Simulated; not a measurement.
# AlClH2O2: molecular dynamics

The plan is to follow the molecule's vibrations and see whether its bonds hold. The start is relaxed first. Runs: 40 steps of 2 fs under a Langevin thermostat at 200 K; 150 steps of 0.5 fs under a Langevin thermostat at 1000 K.

All numbers below are computed with an electronic-structure code (RKS CAM-B3LYP/cc-pVDZ).

## Step 1: The structure to begin with

Bond lengths: Al1–O2 1.780 Å, O2–H3 1.010 Å, Al1–Cl4 2.230 Å, Al1–O5 1.780 Å, O5–H6 1.010 Å. Angles: Al1–O2–H3 109.5°, O2–Al1–Cl4 120.0°, O2–Al1–O5 120.0°, Cl4–Al1–O5 120.0°, Al1–O5–H6 109.5°.

Structure file:

```xyz
6

Al    0.0000    0.0000    0.0000
O     0.0000    0.0000    1.7800
H    -0.9095   -0.2814    2.1171
Cl    1.9312    0.0000   -1.1150
O    -1.5415    0.0000   -0.8900
H    -2.0512   -0.8467   -0.6815
```

## Step 2: Relaxing the start

input.yaml reads:

```yaml
crystal:
  periodic: [false, false, false]
  atoms:
    - { symbol: Al, position_ang: [0.0, 0.0, 0.0] }
    - { symbol: O, position_ang: [0.0, 0.0, 1.78] }
    - { symbol: H, position_ang: [-0.9095, -0.2814, 2.1171] }
    - { symbol: Cl, position_ang: [1.9312, 0.0, -1.115] }
    - { symbol: O, position_ang: [-1.5415, 0.0, -0.89] }
    - { symbol: H, position_ang: [-2.0512, -0.8467, -0.6815] }
basis:
  gaussian: { orbitals: cc-pVDZ }
hamiltonian:
  xc: cam_b3lyp
relax:
  f_tol: 0.02
  max_steps: 40
```

The run is started by

```bash
$ dft run input.yaml --threads 2 --pin off --max-ram 3072MiB --backend cpu --events-out ev --progress --plain --runs-dir out
```

Log, cut to the lines that bear on the results:

```text
Warning: RAYON_NUM_THREADS=2 ignored (pool sized by the plan → 2); use --threads N
[...]
Functional definition: CAM-B3LYP
[...]
786 factors; integrals over basis functions are off by at most 3.3e-4 eV
247 factors; integrals over basis functions are off by at most 1.5e-6 eV
[...]
mean field -23249.72930510 eV, -854.4117927300 hartree, gradient 7.1e-5 eV, S^2 0.000000; 0 other end points of the search recorded, 0 dependent functions left out
[...]
reference -23249.72942107 eV, -854.4117969917 hartree; 24, 24 occupied and 50, 50 virtual orbitals, 786 factors
relax step   1: F+E_penalty+E_count = -23249.72930510 eV  Δ(F+E_penalty+E_count) = +0.000e0 eV  max|allowed force component| = 1.799e0 eV/Å  Δτ_max = 0.0000 Å  (25 SCF iters, accepted)
[...]
relax step   6: F+E_penalty+E_count = -23250.20734570 eV  Δ(F+E_penalty+E_count) = -1.166e-2 eV  max|allowed force component| = 6.547e-1 eV/Å  Δτ_max = 0.1626 Å  (31 SCF iters, accepted)
[...]
relax step   7: F+E_penalty+E_count = -23250.21245035 eV  Δ(F+E_penalty+E_count) = -5.105e-3 eV  max|allowed force component| = 1.631e-2 eV/Å  Δτ_max = 0.0235 Å  (29 SCF iters, accepted)
786 factors; integrals over basis functions are off by at most 3.5e-4 eV
247 factors; integrals over basis functions are off by at most 2.3e-6 eV
[...]
mean field -23250.21245035 eV, -854.4295479903 hartree, gradient 1.2e-5 eV, S^2 0.000000; 1 other end points of the search recorded, 0 dependent functions left out
[...]
reference -23250.21256406 eV, -854.4295521692 hartree; 24, 24 occupied and 50, 50 virtual orbitals, 786 factors
Total energy: -23250.21256406 eV, -854.4295521692 hartree
Atom 0 at    -0.009361    -0.123362    -0.017458 Å, force     0.011151     0.001301    -0.011738 eV/Å
Atom 1 at     0.000106    -0.056218     1.689417 Å, force    -0.000353    -0.002086     0.007820 eV/Å
Atom 2 at    -0.770822    -0.193691     2.247915 Å, force     0.001587     0.003213    -0.000926 eV/Å
Atom 3 at     1.835045     0.172907    -0.980134 Å, force    -0.016315    -0.004845     0.006524 eV/Å
Atom 4 at    -1.362043    -0.406850    -1.021990 Å, force    -0.008416     0.010381     0.002256 eV/Å
Atom 5 at    -2.263926    -0.520886    -0.707150 Å, force     0.012346    -0.007964    -0.003938 eV/Å
Dipole moment:    -0.706376    -0.107721     0.368385 e Å
```

Run time: 61 s. Hardware: 2 threads of AMD EPYC (Zen 3), shared host; peak memory 0.17 GiB.

The steps of the relaxation:

```
step  energy from step 1 (eV)  largest force component (eV/Å)
   1                   0.0000                          1.7994
   2                  -0.2263                          2.5310
   3                  -0.3178                          1.7853
   4                  -0.4039                          0.6364
   5                  -0.4664                          0.2778
   6                  -0.4780                          0.6547
   7                  -0.4831                          0.0163
```

Step 1 is the start.

After: Bond lengths: Al1–O2 1.708 Å, O2–H3 0.962 Å, Al1–Cl4 2.102 Å, Al1–O5 1.709 Å, O5–H6 0.962 Å. Angles: Al1–O2–H3 124.8°, O2–Al1–Cl4 116.6°, O2–Al1–O5 126.8°, Cl4–Al1–O5 116.7°, Al1–O5–H6 124.7°.

## Step 3: Run 1

40 steps of 2 fs under a Langevin thermostat at 200 K, from the relaxed start.

input.yaml reads:

```yaml
crystal:
  periodic: [false, false, false]
  atoms:
    - { symbol: Al, position_ang: [-0.009361, -0.123362, -0.017458] }
    - { symbol: O, position_ang: [0.000106, -0.056218, 1.689417] }
    - { symbol: H, position_ang: [-0.770822, -0.193691, 2.247915] }
    - { symbol: Cl, position_ang: [1.835045, 0.172907, -0.980134] }
    - { symbol: O, position_ang: [-1.362043, -0.40685, -1.02199] }
    - { symbol: H, position_ang: [-2.263926, -0.520886, -0.70715] }
basis:
  gaussian: { orbitals: cc-pVDZ }
hamiltonian:
  xc: cam_b3lyp
md:
  timestep: 2.0
  n_steps: 40
  ensemble: nvt_langevin
  temperature: 200.0
  initial_velocities: maxwell_boltzmann
  seed: 54714
  friction: 0.02
```

The run is started by

```bash
$ dft run input.yaml --threads 2 --pin off --max-ram 3072MiB --backend cpu --events-out ev --progress --plain --runs-dir out
```

Log, cut to the lines that bear on the results:

```text
Warning: RAYON_NUM_THREADS=2 ignored (pool sized by the plan → 2); use --threads N
[...]
[... 1 set-up line as earlier in the session ...]
[...]
787 factors; integrals over basis functions are off by at most 2.8e-4 eV
247 factors; integrals over basis functions are off by at most 2.3e-6 eV
[...]
mean field -23250.21245627 eV, -854.4295482078 hartree, gradient 3.2e-5 eV, S^2 0.000000; 0 other end points of the search recorded, 0 dependent functions left out
[...]
reference -23250.21256999 eV, -854.4295523871 hartree; 24, 24 occupied and 50, 50 virtual orbitals, 787 factors
md step     0: t =     0.00 fs  T =   166.7 K  F+E_penalty+E_count = -23250.21245627 eV  E_kin = 0.129260 eV  (25 SCF iters)
[...]
md step    10: t =    20.00 fs  T =    89.3 K  F+E_penalty+E_count = -23250.12055482 eV  E_kin = 0.069229 eV  (26 SCF iters)
[...]
md step    20: t =    40.00 fs  T =   164.3 K  F+E_penalty+E_count = -23250.06610682 eV  E_kin = 0.127396 eV  (30 SCF iters)
[...]
md step    30: t =    60.00 fs  T =   204.9 K  F+E_penalty+E_count = -23250.13691107 eV  E_kin = 0.158910 eV  (26 SCF iters)
[...]
md step    39: t =    78.00 fs  T =   177.2 K  F+E_penalty+E_count = -23250.13653661 eV  E_kin = 0.137435 eV  (30 SCF iters)
[...]
md step    40: t =    80.00 fs  T =   207.2 K  F+E_penalty+E_count = -23250.12494764 eV  E_kin = 0.160692 eV  (26 SCF iters)
Total energy: -23250.12506168 eV, -854.4263365158 hartree
Atom 0 at    -0.014937    -0.149748    -0.173081 Å, force     0.693449    -0.082367    -0.209037 eV/Å
Atom 1 at     0.097699    -0.054128     1.523514 Å, force    -0.156120    -0.031666     0.069882 eV/Å
Atom 2 at    -0.608094    -0.139258     2.166885 Å, force    -0.139873     0.035957     0.063139 eV/Å
Atom 3 at     1.945204    -0.050241    -0.999697 Å, force    -0.407806     0.055626    -0.054656 eV/Å
Atom 4 at    -1.354182    -0.365110    -1.220742 Å, force    -0.839183    -0.645185     0.497001 eV/Å
Atom 5 at    -2.155440    -0.861465    -0.929141 Å, force     0.849533     0.667635    -0.366330 eV/Å
Dipole moment:    -0.772324    -0.179520     0.379620 e Å
```

Wall time 3.1 min (2 threads of AMD EPYC (Zen 3), shared host); peak memory 0.17 GiB.

## Step 4: The trajectory

The trajectory, every 3 steps (energies from step 0):

```
time (fs)  T (K)  potential energy change (meV/atom)
      0.0    167                                 0.0
      6.0    197                                 9.5
     12.0    113                                 9.3
     18.0    100                                19.8
     24.0    101                                20.9
     30.0    105                                15.5
     36.0    156                                17.1
     42.0    146                                26.1
     48.0    211                                20.2
     54.0    256                                 9.0
     60.0    205                                12.6
     66.0    168                                13.6
     72.0    127                                17.7
     78.0    177                                12.7
     80.0    207                                14.6
```

time (fs), T (K) and a bar:
```
      0.0        167 ###############
      4.0        228 ###########################
      6.0        197 #####################
     10.0        115 #####
     14.0         94 #
     18.0        100 ##
     20.0         89 
     24.0        101 ##
     28.0         93 #
     32.0        147 ###########
     34.0        153 ############
     38.0        164 ##############
     42.0        146 ###########
     46.0        192 ####################
     48.0        211 #######################
     52.0        245 ##############################
     56.0        227 ###########################
     60.0        205 ######################
     62.0        184 ##################
     66.0        168 ###############
     70.0        159 #############
     74.0        145 ###########
     76.0        133 #########
     80.0        207 #######################
```

## Step 5: Frames from the trajectory

Positions (Å) and forces (eV/Å):

```xyz
6
time_fs=10.0 T=115 dE=0.0881
Al   -0.009   -0.152   -0.023    0.477    0.317    0.696
O    -0.001   -0.081    1.694   -0.467    0.193    0.266
H    -0.763    0.101    2.279    0.614   -0.247   -0.597
Cl    1.853    0.157   -0.989   -0.291   -0.152    0.121
O    -1.381   -0.358   -0.975   -2.116   -0.067   -0.209
H    -2.351   -0.358   -0.749    1.783   -0.044   -0.277
6
time_fs=20.0 T=89 dE=0.0919
Al   -0.001   -0.181   -0.013    0.333    0.367   -0.708
O     0.006   -0.095    1.666    0.356   -0.040    0.551
H    -0.677    0.234    2.246   -0.275   -0.004    0.211
Cl    1.865    0.138   -0.986   -0.397   -0.223    0.149
O    -1.396   -0.334   -0.972    1.490   -0.045   -0.724
H    -2.286   -0.321   -0.691   -1.508   -0.055    0.521
6
time_fs=30.0 T=105 dE=0.0933
Al    0.013   -0.194   -0.031   -0.402    0.272   -0.920
O     0.027   -0.103    1.648    0.397   -0.124    0.446
H    -0.638    0.277    2.212   -0.387    0.080    0.346
Cl    1.868    0.113   -0.977   -0.082   -0.173   -0.076
O    -1.424   -0.336   -0.987    1.715    0.058   -0.345
H    -2.260   -0.365   -0.558   -1.241   -0.112    0.548
6
time_fs=40.0 T=164 dE=0.1463
Al    0.020   -0.189   -0.072   -0.616    0.305    0.683
O     0.047   -0.106    1.643    0.137   -0.085   -0.385
H    -0.548    0.215    2.324   -0.113   -0.068   -0.143
Cl    1.868    0.079   -0.970    0.438   -0.055   -0.354
O    -1.420   -0.336   -1.024   -0.997   -0.353    1.468
H    -2.204   -0.496   -0.415    1.151    0.255   -1.269
6
time_fs=50.0 T=260 dE=0.0969
Al    0.019   -0.181   -0.098   -0.204    0.258    0.876
O     0.082   -0.079    1.616   -0.537    0.031    0.252
H    -0.631    0.057    2.267    0.458   -0.148   -0.587
Cl    1.875    0.039   -0.969    0.623    0.013   -0.456
O    -1.387   -0.335   -1.059   -1.053   -0.564    0.740
H    -2.168   -0.645   -0.536    0.714    0.408   -0.826
6
time_fs=60.0 T=205 dE=0.0755
Al    0.009   -0.171   -0.122    0.265    0.121    0.240
O     0.104   -0.049    1.577   -0.142   -0.097    0.060
H    -0.702   -0.150    2.086   -0.183    0.035    0.343
Cl    1.893    0.003   -0.973    0.399    0.046   -0.413
O    -1.370   -0.349   -1.087    0.836    0.376   -0.546
H    -2.176   -0.758   -0.836   -1.174   -0.482    0.316
6
time_fs=70.0 T=159 dE=0.0854
Al   -0.004   -0.161   -0.138    0.139   -0.087   -1.067
O     0.107   -0.032    1.538   -0.744   -0.196    1.057
H    -0.680   -0.225    2.074    0.380    0.192   -0.021
Cl    1.920   -0.027   -0.988   -0.094    0.041   -0.202
O    -1.367   -0.362   -1.160    0.100   -0.132    0.187
H    -2.212   -0.795   -0.985    0.219    0.181    0.046
6
time_fs=80.0 T=207 dE=0.0875
Al   -0.015   -0.150   -0.173    0.693   -0.082   -0.209
O     0.098   -0.054    1.524   -0.156   -0.032    0.070
H    -0.608   -0.139    2.167   -0.140    0.036    0.063
Cl    1.945   -0.050   -1.000   -0.408    0.056   -0.055
O    -1.354   -0.365   -1.221   -0.839   -0.645    0.497
H    -2.155   -0.862   -0.929    0.850    0.668   -0.366
```

On run 1: Against a set 200 K the second half averages 188 K with a spread of 40 K. A step of 2 fs is long for atoms as light as 1 u, and this run prints no conserved energy by which to check it. The bonding pattern survives the run.

(Part 1 of 2 ends here.)
